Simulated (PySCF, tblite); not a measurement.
**C2H6GeO3Si: geometry, infrared bands and NMR shifts**

What infrared bands and NMR shifts should C2H6GeO3Si (`O=C[C](=O)[GeH2][SiH2]O`) show?

Computed with tblite 0.8.0 and PySCF 2.14.0, with density-fitted response routines of our own, on a single molecule in the gas phase. Atoms are numbered from 0 throughout.

## Step 1: The molecule as given

13 atoms, charge 0, multiplicity 1; geometry from: force field or distance geometry start.

Bonds of the start (Å): O0–C1 1.26, C1–C2 1.46, C2–O3 1.26, C2–Ge4 1.91, Ge4–Si5 2.31, Si5–O6 1.71, C1–H7 1.09, Ge4–H8 1.55, Ge4–H9 1.55, Si5–H10 1.47, Si5–H11 1.47, O6–H12 1.00.

## Step 2: Geometry optimisation with GFN2-xTB

The job: settings as JSON, then the geometry in Å.

```
{"job": {"kind": "relax", "xc": "GFN2-xTB", "basis": "xTB"}, "charge": 0, "multiplicity": 1}
O     -1.490400    -1.870900    -0.359700
C     -1.908000    -1.069300     0.520900
C     -1.450400     0.319300     0.550200
O     -1.865900     1.102100     1.445900
Ge    -0.224900     0.986100    -0.759600
Si     1.911300     0.325300    -0.195100
O      1.981900    -1.383600    -0.109600
H     -2.579800    -1.426000     1.294700
H     -0.288600     2.532300    -0.809900
H     -0.590200     0.409600    -2.154800
H      2.861800     0.800300    -1.211700
H      2.265600     0.895400     1.116900
H      1.373400    -1.620000     0.654100
```

Launch:

```
OMP_NUM_THREADS=1 python probes_run.py task.json out
```

The driver reads the jobs from task.json and runs them one after another.

The program printed:

```text
step      E/eV     max force
  0    -630.28351    4.209
  1    -630.54054    4.729
  2    -630.73794    0.836
  3    -630.77450    0.850
  4    -630.81239    0.760
  5    -630.83712    0.495
  6    -630.86113    0.458
  7    -630.88985    0.522
  8    -630.91061    0.490
  9    -630.92578    0.281
 10    -630.93587    0.301
 11    -630.94665    0.306
 12    -630.95813    0.333
 13    -630.96846    0.290
 14    -630.97591    0.189
 15    -630.98089    0.160
 16    -630.98452    0.154
 17    -630.98890    0.195
 18    -630.99492    0.278
 19    -631.00300    0.300
 20    -631.01077    0.441
 21    -631.02030    0.317
 22    -631.02772    0.249
 23    -631.03653    0.306
 24    -631.04087    0.358
 25    -631.04888    0.327
 26    -631.05908    0.368
 27    -631.07224    0.565
 28    -631.08820    0.578
 29    -631.10292    0.421
 30    -631.09943    0.912
 31    -631.11710    0.291
 32    -631.12359    0.203
 33    -631.12791    0.170
 34    -631.13853    0.274
 35    -631.14373    0.254
 36    -631.15057    0.142
 37    -631.15213    0.130
 38    -631.15404    0.135
 39    -631.15681    0.154
 40    -631.16073    0.187
 41    -631.16481    0.181
 42    -631.16821    0.143
 43    -631.17081    0.116
 44    -631.17299    0.118
 45    -631.17507    0.108
 46    -631.17692    0.113
 47    -631.17831    0.100
 48    -631.17918    0.072
 49    -631.17989    0.072
 50    -631.18078    0.099
 51    -631.18175    0.109
 52    -631.18255    0.081
 53    -631.18297    0.055
 54    -631.18315    0.028
 55    -631.18326    0.026
 56    -631.18334    0.020
 57    -631.18341    0.022
 58    -631.18352    0.033
 59    -631.18369    0.048
 60    -631.18396    0.061
 61    -631.18427    0.058
 62    -631.18449    0.039
 63    -631.18461    0.041
 64    -631.18474    0.031
 65    -631.18491    0.049
 66    -631.18513    0.058
 67    -631.18534    0.041
 68    -631.18547    0.029
 69    -631.18554    0.023
 70    -631.18560    0.026
 71    -631.18570    0.031
 72    -631.18585    0.035
 73    -631.18609    0.049
 74    -631.18637    0.046
 75    -631.18656    0.029
 76    -631.18664    0.020
 77    -631.18668    0.017
 78    -631.18672    0.018
 79    -631.18678    0.021
 80    -631.18688    0.027
 81    -631.18697    0.027
 82    -631.18703    0.021
 83    -631.18706    0.016
 84    -631.18708    0.017
 85    -631.18712    0.023
 86    -631.18718    0.030
 87    -631.18730    0.041
 88    -631.18751    0.054
 89    -631.18780    0.058
 90    -631.18812    0.057
 91    -631.18835    0.038
 92    -631.18849    0.034
 93    -631.18867    0.042
 94    -631.18904    0.057
 95    -631.18973    0.091
 96    -631.19072    0.115
 97    -631.19179    0.088
 98    -631.19087    0.207
 99    -631.19238    0.051
100    -631.19258    0.036
101    -631.19266    0.032
102    -631.19276    0.026
103    -631.19291    0.024
104    -631.19314    0.033
105    -631.19335    0.039
106    -631.19350    0.039
107    -631.19361    0.042
108    -631.19370    0.040
109    -631.19383    0.049
110    -631.19394    0.042
111    -631.19406    0.026
112    -631.19426    0.031
113    -631.19438    0.042
114    -631.19467    0.061
115    -631.19499    0.060
116    -631.19541    0.037
117    -631.19555    0.021
118    -631.19558    0.013
119    -631.19561    0.014
120    -631.19567    0.023
121    -631.19576    0.032
122    -631.19594    0.050
123    -631.19624    0.070
124    -631.19663    0.061
125    -631.19693    0.073
126    -631.19705    0.059
127    -631.19725    0.033
128    -631.19733    0.019
129    -631.19744    0.020
130    -631.19753    0.022
131    -631.19762    0.029
132    -631.19769    0.024
133    -631.19776    0.022
134    -631.19786    0.028
135    -631.19797    0.030
136    -631.19805    0.028
137    -631.19813    0.029
138    -631.19821    0.022
139    -631.19828    0.021
140    -631.19834    0.019
141    -631.19840    0.021
142    -631.19849    0.022
143    -631.19863    0.030
144    -631.19878    0.037
145    -631.19890    0.029
146    -631.19897    0.017
147    -631.19900    0.013
148    -631.19902    0.020
149    -631.19903    0.018
150    -631.19904    0.007
```

The steps of the relaxation: (not every step is listed)

| step | energy from step 0 (eV) | largest force (eV/Å) |
| --- | --- | --- |
| 0 | 0.0000 | 4.2088 |
| 1 | -0.2570 | 4.7291 |
| 2 | -0.4544 | 0.8357 |
| 3 | -0.4910 | 0.8495 |
| 4 | -0.5289 | 0.7603 |
| 5 | -0.5536 | 0.4953 |
| 6 | -0.5776 | 0.4580 |
| 7 | -0.6063 | 0.5221 |
| 8 | -0.6271 | 0.4904 |
| 21 | -0.7368 | 0.3166 |
| 34 | -0.8550 | 0.2741 |
| 47 | -0.8948 | 0.0999 |
| 60 | -0.9004 | 0.0612 |
| 73 | -0.9026 | 0.0494 |
| 86 | -0.9037 | 0.0297 |
| 99 | -0.9089 | 0.0508 |
| 112 | -0.9108 | 0.0315 |
| 125 | -0.9134 | 0.0726 |
| 138 | -0.9147 | 0.0216 |
| 145 | -0.9154 | 0.0289 |
| 146 | -0.9155 | 0.0174 |
| 147 | -0.9155 | 0.0126 |
| 148 | -0.9155 | 0.0197 |
| 149 | -0.9155 | 0.0176 |
| 150 | -0.9155 | 0.0075 |

Distances of close pairs at the start and the end, largest changes first:

| bond | before (Å) | after (Å) | change (Å) |
| --- | --- | --- | --- |
| C2–Ge4 | 1.914 | 2.035 | +0.121 |
| Si5–O6 | 1.712 | 1.601 | -0.112 |
| Ge4–Si5 | 2.306 | 2.391 | +0.085 |
| C2–O3 | 1.260 | 1.201 | -0.059 |
| O0–C1 | 1.262 | 1.221 | -0.041 |
| O6–H12 | 1.005 | 0.972 | -0.033 |
| Ge4–H8 | 1.548 | 1.515 | -0.033 |
| Ge4–H9 | 1.553 | 1.521 | -0.032 |

The next job starts from the end point, and lists it.

## Step 3: Vibrational analysis with GFN2-xTB

The job: settings as JSON, then the geometry in Å.

```
{"job": {"kind": "ir", "xc": "GFN2-xTB", "basis": "xTB"}, "charge": 0, "multiplicity": 1}
O     -0.757672    -1.859869     0.159939
C     -1.673586    -1.088569     0.396422
C     -1.474188     0.310861     0.750954
O     -1.842000     0.957615     1.694084
Ge    -0.231859     1.053561    -0.679170
Si     1.974261     0.274177    -0.184599
O      1.852547    -1.114336     0.602640
H     -2.714098    -1.344191     0.122963
H     -0.603833     2.522406    -0.675722
H     -0.845790     0.576263    -1.986805
H      2.658796     0.120269    -1.467426
H      2.613469     1.235135     0.706791
H      1.039564    -1.642836     0.542202
```

The program printed:

```text
mode    cm-1     km/mol
  1      45.0      2.59
  2      47.8      3.56
  3     102.0      8.35
  4     149.0      1.23
  5     159.6      8.77
  6     203.2     15.37
  7     267.9      4.42
  8     283.6     26.15
  9     305.6     16.12
 10     318.2     26.45
 11     453.5     25.96
 12     482.8      6.28
 13     511.2    127.42
 14     545.0    133.57
 15     592.4     15.87
 16     623.3      6.76
 17     654.9    307.43
 18     704.8     71.60
 19     763.9    236.78
 20     850.0     69.80
 21     864.9    297.72
 22     901.6    360.19
 23     936.0     26.27
 24     973.4    109.00
 25    1299.6     10.12
 26    1637.4    327.80
 27    1774.9    322.58
 28    1840.3    388.00
 29    1931.9    558.33
 30    2251.3    259.22
 31    2288.8    218.79
 32    2770.0     62.76
 33    3277.9    200.02
```

The strongest bands and the atoms that carry them (share of the mass-weighted mode):

| cm⁻¹ | km/mol | atoms |
| --- | --- | --- |
| 655 | 307.4 | C2 38 %, H10 12 %, H8 10 %, O0 10 % |
| 865 | 297.7 | H9 37 %, H8 34 % |
| 902 | 360.2 | H12 78 %, O6 10 % |
| 1637 | 327.8 | C1 55 %, O0 38 % |
| 1775 | 322.6 | C2 58 %, O3 35 % |
| 1840 | 388.0 | H9 74 %, H8 25 % |
| 1932 | 558.3 | H8 73 %, H9 25 % |
| 2251 | 259.2 | H10 96 % |

## Step 4: NMR shieldings: PBE0/pcSseg-1

Settings changed since step 3:

```diff
@@ -1,2 +1,2 @@
-{"job": {"kind": "ir", "xc": "GFN2-xTB", "basis": "xTB"}, "charge": 0, "multiplicity": 1}
+{"job": {"kind": "nmr", "xc": "PBE0", "basis": "pcSseg-1"}, "charge": 0, "multiplicity": 1}
 O     -0.757672    -1.859869     0.159939
```

Level: GIAO PBE0/pcSseg-1 NMR shielding, non-relativistic, gas phase.

The program printed:

```text
coarse grid: 54560 points
cycle   1  E = -2670.6856339449  dE =  4.375e-01  |g| = 1.469e+00  |ddm| = 3.510e+00
cycle   2  E = -2669.4716589278  dE =  1.214e+00  |g| = 2.870e+00  |ddm| = 3.245e+00
cycle   3  E = -2670.9768498350  dE = -1.505e+00  |g| = 3.972e-01  |ddm| = 2.639e+00
cycle   4  E = -2670.9988315760  dE = -2.198e-02  |g| = 1.769e-01  |ddm| = 3.295e-01
cycle   5  E = -2671.0033725089  dE = -4.541e-03  |g| = 5.081e-02  |ddm| = 1.542e-01
cycle   6  E = -2671.0038268633  dE = -4.544e-04  |g| = 1.294e-02  |ddm| = 4.460e-02
cycle   7  E = -2671.0038505572  dE = -2.369e-05  |g| = 5.085e-03  |ddm| = 1.311e-02
cycle   8  E = -2671.0038549842  dE = -4.427e-06  |g| = 2.016e-03  |ddm| = 4.283e-03
final grid: 113240 points
cycle   9  E = -2671.0038738700  dE =  1.991e-06  |g| = 4.003e-03  |ddm| = 4.589e-03
cycle  10  E = -2671.0038637583  dE =  1.011e-05  |g| = 8.417e-03  |ddm| = 8.754e-03
cycle  11  E = -2671.0038767605  dE = -1.300e-05  |g| = 4.484e-04  |ddm| = 6.004e-03
cycle  12  E = -2671.0038767881  dE = -2.760e-08  |g| = 5.162e-05  |ddm| = 3.223e-04
cycle  13  E = -2671.0038767890  dE = -8.990e-10  |g| = 3.662e-05  |ddm| = 8.661e-05
cycle  14  E = -2671.0038767895  dE = -4.970e-10  |g| = 1.669e-05  |ddm| = 6.643e-05
converged SCF energy = -2671.0038767895

GIAO shielding tensors (ppm)
atom      isotropic    diamagn.    paramagn.     s11        s22        s33       span
  0 O     -290.208     402.037    -692.245   -883.733   -391.888    404.996   1288.729
  1 C      -16.102     251.039    -267.141   -133.603    -14.129     99.425    233.029
  2 C      -63.991     258.828    -322.819   -186.258    -64.598     58.883    245.140
  3 O     -541.422     398.354    -939.776  -1538.690   -446.308    360.731   1899.422
  4 Ge    1566.201    2761.351   -1195.150   1371.069   1606.395   1721.139    350.070
  5 Si     393.382     878.355    -484.974    342.600    364.263    473.282    130.681
  6 O      321.096     390.569     -69.473    274.412    317.823    371.052     96.641
  7 H       21.795      27.008      -5.213     18.422     21.844     25.119      6.697
  8 H       27.662      30.844      -3.182     21.407     22.523     39.055     17.648
  9 H       27.168      31.080      -3.912     21.554     23.215     36.735     15.182
 10 H       26.129      27.640      -1.511     22.586     24.566     31.235      8.649
 11 H       26.274      27.946      -1.671     22.833     24.613     31.377      8.544
 12 H       26.579      31.169      -4.590     16.075     21.636     42.027     25.952
```

Wall time 72 s (1 thread of Arm Neoverse N1, shared host); peak memory 0.84 GiB.

The references, computed at this level on geometries of the same kind, shield at (ppm): 1H TMS 31.72, 13C TMS 186.9, 29Si TMS 349.2, 17O H2O 336.1, 73Ge GeMe4 1331. Their shielding less the atom's gives the shift. The references are single molecules in the gas phase, so shifts against H2O, NH3, PH3, H3PO4 or CFCl3 are not on the usual liquid scales and can be off by tens of ppm. Atoms listed in one row are averaged.

| atoms | environment | σ (ppm) | δ (ppm) |
| --- | --- | --- | --- |
| C2 | carbonyl carbon | -64.0 | 250.9 |
| C1 | aldehyde carbonyl carbon | -16.1 | 203.0 |
| H7 | hydrogen on an aldehyde carbonyl carbon | 21.80 | 9.92 |
| H10, H11 | hydrogen on a silicon bonded to Ge, O | 26.20 | 5.52 |
| H12 | hydrogen on an oxygen bonded to Si | 26.58 | 5.14 |
| H8, H9 | hydrogen on a germanium bonded to C, Si | 27.41 | 4.30 |
| O3 | carbonyl oxygen | -541.4 | 877.5 |
| O0 | aldehyde oxygen | -290.2 | 626.3 |
| O6 | oxygen bonded to Si, H | 321.1 | 15.0 |
| Ge4 | germanium bonded to C, Si, 2 H | 1566 | -235 |
| Si5 | silicon bonded to Ge, O, 2 H | 393.4 | -44.2 |

Charges from the same density, by scheme (e):

| atoms | Mulliken | IAO | Hirshfeld | ESP fit |
| --- | --- | --- | --- | --- |
| O0 | -0.40 | -0.38 | -0.16 | -0.44 |
| C1 | 0.32 | 0.22 | 0.14 | 0.34 |
| C2 | 0.01 | 0.15 | 0.09 | 0.37 |
| O3 | -0.30 | -0.33 | -0.19 | -0.39 |
| Ge4 | -0.16 | 0.19 | 0.20 | -0.12 |
| Si5 | 0.85 | 0.83 | 0.34 | 0.73 |
| O6 | -0.55 | -0.80 | -0.31 | -0.68 |

Mayer bond orders: O0–C1 1.86, C1–C2 0.89, C2–O3 1.98, C2–Ge4 0.76, Ge4–Si5 0.78, Si5–O6 1.09.

The fields below are evaluated on a grid from the run's orbitals.

Frontier orbitals at PBE0/pcSseg-1, with the share of their density that lies nearest to each atom:

| orbital | energy (eV) | lies on |
| --- | --- | --- |
| HOMO | -7.19 | O3 37 %; C2 15 %; Ge4 13 % |
| LUMO | -3.07 | C1 26 %; C2 20 %; O0, O3 about 18 % each |

ELF in a plane through or near 5 of the atoms.

Ten even steps from ' ' (0.00) to '@' (1.00):
```
                                                        
                                                        
                        ..==++::                        
                      ==%%@@@@@@##..                    
                    ::%%@@@@@@@@@@--                    
                    ::**@@@@@@@@%%..                    
                  ..--==--::..==--..                    
              ....==##==::****..--++==::                
          ..::::..==@@**..++==::##%%++--                
        ..==++::::==::@@%%----++******::                
        ::++++..++**  ==--..    ::**++**##%%@@++        
          ..::::::++##--..  ::==++==##==@@@@@@%%        
              ::**%%##**++..++%%##%%++++%%@@@@++        
            ..==##%%##@@@@::++%%####**::......          
            ..--****==****  ..******==..                
                ....          ....::..                  
                                                        
                                                        
                                                        
                                                        
```
The map spans 11.0 Å across and 10.6 Å up, centred on the molecule. Atoms in the plane (x, y in Å): C1 (1.9, -0.8), Ge4 (0.0, 1.2), Si5 (-2.0, -0.1), H8 (0.1, 2.7), H12 (-0.7, -1.9).

On the surface of density 0.002 e/bohr³ the electrostatic potential runs from -1.31 V near O6 to 1.69 V near H7.

## Step 5: Outcome

```
                                                              quantity                       value
                             strongest single infrared mode (GFN2-xTB)       1932 cm⁻¹, 558 km/mol
                                          zero-point energy (GFN2-xTB)               44.0 kcal/mol
                                13C shifts against TMS (PBE0/pcSseg-1)            250.9, 203.0 ppm
1H shifts against TMS (PBE0/pcSseg-1, means over atoms taken as alike)  9.92, 5.52, 5.14, 4.30 ppm
                                17O shifts against H2O (PBE0/pcSseg-1)      877.5, 626.3, 15.0 ppm
                             73Ge shifts against GeMe4 (PBE0/pcSseg-1)                    -235 ppm
                               29Si shifts against TMS (PBE0/pcSseg-1)                   -44.2 ppm
                                 surface potential, least and greatest          -1.31 V and 1.69 V
```

In words: The optimisation took 150 steps and gained 0.916 eV; among the close pairs (by a distance rule), C2–Ge4 changed most, from 1.914 to 2.035 Å. All 33 modes are real, so the xTB geometry is a minimum. The strongest single mode, at 1932 cm⁻¹, moves mainly H8. Unscaled tight-binding wavenumbers are off by several per cent, some by more. Its intensities can rank the bands wrongly. The most deshielded hydrogen is H7 (hydrogen on an aldehyde carbonyl carbon), at 9.92 ppm: deshielded by the polar, anisotropic C=O bond. At PBE0/pcSseg-1: The widest tensor belongs to O3: span 1899 ppm, with a paramagnetic part of -940 ppm. By nearest atom (PBE0/pcSseg-1), the HOMO sits on O3 37 %; C2 15 % and the LUMO on C1 26 %; C2 20 %. Spin-orbit coupling is left out, which matters for shieldings and couplings at and beside the heavy atoms.
